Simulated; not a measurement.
# Monolayer NbTe2 (1T type, a generated structure): what a tunnelling microscope would see

Aim: relax monolayer NbTe2 (1T type, a generated structure), then simulate its STM images at several biases.

Program: an electronic-structure code. Level of theory: DFT PBE+D3(BJ), scalar-relativistic, plane waves, PAW. These are calculated values, not measurements.

### 1 Starting point

Symmetry: P-3m1, No. 164, trigonal system. The conventional cell has a = 4.099 Å, b = 4.099 Å, c = 21.477 Å, α = 90.00°, β = 90.00°, γ = 120.00°. Around Nb (site symmetry -3m) lie 6 Te at 2.94 Å. Te (site symmetry 3m) is surrounded by 3 Nb at 2.94 Å.

As a file:

```
Nb Te
1.0
     4.09945    0.00000    0.00000
    -2.04973    3.55023    0.00000
     0.00000    0.00000   21.47700
Nb Te
1 2
Direct
  0.00000 0.00000 0.50000
  0.33333 0.66667 0.58095
  0.66667 0.33333 0.41905
```

Free-standing sheet.

### 2 Relaxing the sheet and its cell in the plane

The input, input.yaml:

```yaml
crystal:
  lattice:
    - [4.09945344, 0.0, 0.0]
    - [-2.04972672, 3.55023082, 0.0]
    - [0.0, 0.0, 21.4769969167]
  atoms:
    - { symbol: Nb, position: [0.0, 0.0, 0.5] }
    - { symbol: Te, position: [0.33333333, 0.66666667, 0.5809469995] }
    - { symbol: Te, position: [0.66666667, 0.33333333, 0.4190530005] }
basis:
  ecutwfc: 420.0
  fft_grid_basis: typed
kpoints:
  mp_grid: { grid: [9, 9, 1] }
hamiltonian:
  xc: pbe
  dispersion: d3bj
  pseudopotentials: { kind: paw }
scf:
  occupations: { method: gaussian, width: 0.05 }
output:
  forces: true
  eigenvalues: true
  stress: true
efield:
  axis: 3
  dipole_correction: true
  ramp_width: 0.04
relax:
  adjacent_minimum: "off"
  f_tol: 0.02
  max_steps: 60
  cell: { fix: [c, alpha, beta], stress_tol: 0.05 }
```

Run with:

```
$ dft run input.yaml --threads 1 --pin off --max-ram 2211MiB --backend cpu --events-out ev --progress --plain --runs-dir out
```

Log, shortened:

```text
Warning: RAYON_NUM_THREADS=1 ignored (pool sized by the plan → 1); use --threads N
[...]
Pseudopotentials: kind: paw
Pseudopotential: Nb, paw, valence charge 13, recommended cutoff 420 eV (normal), Nb.paw
Pseudopotential: Te, paw, valence charge 16, recommended cutoff 420 eV (normal), Te.paw
Functional definition: PBE
[...]
Crystal: 3 atoms, lattice volume = 312.576 Å³
Basis set: ecut = 420 eV, 6083 PW (Γ), exchange–correlation on 60×60×288 points (8 copies of the dense FFT grid, shifted against one another)
Bands: 27, of which v1, the nominal top of the filled ones, is band 23 counted from 1 (22 counted from 0)
Symmetry: 6 space group operations
k-points: 12 of 81 (time reversal used)
[...]
SCF iter   1: F=—  HF=-18513.766846 eV  |F-HF|=—  |Δ(HF+E_count)|=         —  Δρ=2.47e-3  dr2=3.42e-2  ethr=1.77e-3  p=0.000 e·Å  D=3.68e-14 V/Å  ΔV_dip=-0.00 eV  dr2_dipole=1.72e-10  V_vac-E_F(+/−)=4.93/4.93 eV  ⟨swp⟩=8.3  Hψ=1564  notcnv=0
[...]
relax step   1: F+E_penalty+E_count = -18513.76503354 eV  Δ(F+E_penalty+E_count) = +0.000e0 eV  max|allowed force component| = 7.007e-1 eV/Å  Δτ_max = 0.0000 Å  P = -2.719 GPa  Ω = 312.576 Å³  fix = [c, alpha, beta]  reactions: c -1.252 GPa  (9 SCF iters, dr2 threshold 1.00e-7 eV, accepted)
[...]
SCF converged after 7 iterations
Free energy (F): -18514.608747 eV
[...]
E sigma→0 (E₀):  -18514.605488 eV
Entropy (-TS):   -0.006517 eV (-2.172 meV/atom)
Fermi energy:    0.874582 eV
Dipole field:    D = 0.000000 V/Å  (p = 0.000000 e·Å, saw-weighted, corrected)
Work function:   Φ+ = 4.5549 eV   Φ− = 4.5549 eV
Levels:          The Fermi level and band energies are counted from a zero that moves with the ramp; work functions are not
[...]
--- Forces (eV/Å), atoms counted from 1 ---
  atom   1  Nb    -0.00000000    -0.00000000    -0.00000007
  atom   2  Te    -0.00000000    -0.00000000     0.00412304
  atom   3  Te     0.00000000     0.00000000    -0.00412309
[...]
--- Stress (GPa, compression-positive) ---
       -0.004973      -0.000000       0.000000
       -0.000000      -0.004973      -0.000000
        0.000000      -0.000000       0.004961
  P = ⅓ Tr σ = -0.0017 GPa (-0.017 kbar)
--- Band table (eV; the first three rows and the last of 12) ---
[... band rows left out ...]
[...]
--- Relaxed structure (6 steps of the walk, 6 accepted, 1 SCFs on fresh bases) ---
  F+E_penalty+E_count = -18514.60874668 eV   max|allowed force component| = 4.123e-3 eV/Å   (the final SCF, on the basis selected at the relaxed cell)
  cell:  # Å, volume = 239.8446 Å³
    - [3.5909793215389594, 6.204590698845275e-34, 5.1464953489468415e-82]
    - [-1.7954896607694797, 3.1098793169173464, 1.1589044655974571e-83]
    - [2.6962439351816467e-81, 1.626784681243564e-81, 21.4769969167]
  atoms:
    - { symbol: Nb, position: [-5.525803351689118e-26, 2.043342106745761e-33, 0.4999999998574954] }
    - { symbol: Te, position: [0.3333333333333333, 0.6666666666666666, 0.5874695337496482] }
    - { symbol: Te, position: [0.6666666666666666, 0.3333333333333333, 0.4125304663928563] }
```

Wall time 78 s (1 thread of Arm Neoverse V1, shared host); peak memory 0.48 GiB.

The steps of the relaxation:

| step | E - E(step 1) (eV/cell) | largest force component (eV/Å) |
| --- | --- | --- |
| 1 | 0.0000 | 0.7007 |
| 2 | -0.4651 | 0.8471 |
| 3 | -0.7989 | 0.0639 |
| 4 | -0.8256 | 0.0525 |
| 5 | -0.8456 | 0.0152 |
| 6 | -0.8458 | 0.0034 |
| 7 | -0.8437 | 0.0041 |

Step 1 is the start. Step 7 repeats the geometry before it on a plane-wave basis chosen anew for that cell, so its energy need not be comparable with the rows above.


|  | before | after | change |
| --- | --- | --- | --- |
| a (Å) | 4.099 | 3.591 | -12.4 % |
| b (Å) | 4.099 | 3.591 | -12.4 % |
| γ (°) | 120.00 | 120.00 | -0.0 % |
| thickness between outer atoms (Å) | 3.477 | 3.757 | +8.1 % |

A dipole layer in the vacuum cancels the field that periodic copies would set up if the slab's two faces differ.

Read from this run: work function 4.55 eV.

### 3 The cell for the images

Clean surface before relaxation. Its planes from the bottom up:

```
plane  atoms per cell  height over the lowest (Å)
    1              Te                        0.00
    2              Nb                        1.88
    3              Te                        3.76
```

### 4 Relaxing the atoms

The input, input.yaml:

```yaml
crystal:
  lattice:
    - [3.5909793215, 0.0, 0.0]
    - [-1.7954896608, 3.1098793169, 0.0]
    - [0.0, 0.0, 21.7571658102]
  atoms:
    - { symbol: Nb, position: [0.0, 0.0, 0.4999999998] }
    - { symbol: Te, position: [0.3333333333, 0.6666666667, 0.586343181] }
    - { symbol: Te, position: [0.6666666667, 0.3333333333, 0.413656819] }
basis:
  ecutwfc: 420.0
  fft_grid_basis: typed
kpoints:
  mp_grid: { grid: [9, 9, 1] }
hamiltonian:
  xc: pbe
  dispersion: d3bj
  pseudopotentials: { kind: paw }
scf:
  occupations: { method: gaussian, width: 0.05 }
output:
  forces: true
  eigenvalues: true
efield:
  axis: 3
  dipole_correction: true
  ramp_width: 0.04
relax:
  adjacent_minimum: "off"
  f_tol: 0.04
  max_steps: 40
```

Run with:

```
$ dft run input.yaml --threads 1 --pin off --max-ram 2211MiB --backend cpu --events-out ev --progress --plain --runs-dir out
```

Log, shortened:

```text
Warning: RAYON_NUM_THREADS=1 ignored (pool sized by the plan → 1); use --threads N
[...]
Pseudopotentials: kind: paw
Pseudopotential: Nb, paw, valence charge 13, recommended cutoff 420 eV (normal), Nb.paw
Pseudopotential: Te, paw, valence charge 16, recommended cutoff 420 eV (normal), Te.paw
Functional definition: PBE
[...]
Crystal: 3 atoms, lattice volume = 242.973 Å³
Basis set: ecut = 420 eV, 4681 PW (Γ), exchange–correlation on 50×50×300 points (8 copies of the dense FFT grid, shifted against one another)
Bands: 27, of which v1, the nominal top of the filled ones, is band 23 counted from 1 (22 counted from 0)
Symmetry: 6 space group operations
k-points: 12 of 81 (time reversal used)
[...]
E sigma→0 (E₀):  -18514.605391 eV
Entropy (-TS):   -0.006517 eV (-2.172 meV/atom)
Fermi energy:    0.804487 eV
Dipole field:    D = -0.000003 V/Å  (p = -0.000004 e·Å, saw-weighted, corrected)
Work function:   Φ+ = 4.5551 eV   Φ− = 4.5550 eV
Levels:          The Fermi level and band energies are counted from a zero that moves with the ramp; work functions are not
[...]
--- Forces (eV/Å), atoms counted from 1 ---
  atom   1  Nb     0.00000000    -0.00000000     0.00000169
  atom   2  Te     0.00000000    -0.00000000     0.00408946
  atom   3  Te     0.00000000     0.00000000    -0.00409050
[...]
--- Band table (eV; the first three rows and the last of 12) ---
[... band rows left out ...]
[...]
--- Relaxed structure (2 steps of the walk, 2 accepted, 0 SCFs on fresh bases) ---
  F+E_penalty+E_count = -18514.60864913 eV   max|allowed force component| = 4.091e-3 eV/Å
  atoms:
    - { symbol: Nb, position: [0.0, 0.0, 0.4999999998] }
    - { symbol: Te, position: [0.33333333333333326, 0.6666666666666665, 0.586343181] }
    - { symbol: Te, position: [0.6666666666666666, 0.3333333333333333, 0.41365681899999995] }
```

It took 13 s on 1 thread of Arm Neoverse V1, shared host; peak memory 0.42 GiB.

Relaxation path:

```csv
step,energy from step 1 (eV/cell),largest force component (eV/Å)
1,0.0000,0.0040
2,0.0000,0.0041
```

Step 1 is the start.

This gives work function 4.56 eV.

(Continued in part 2 of 2.)
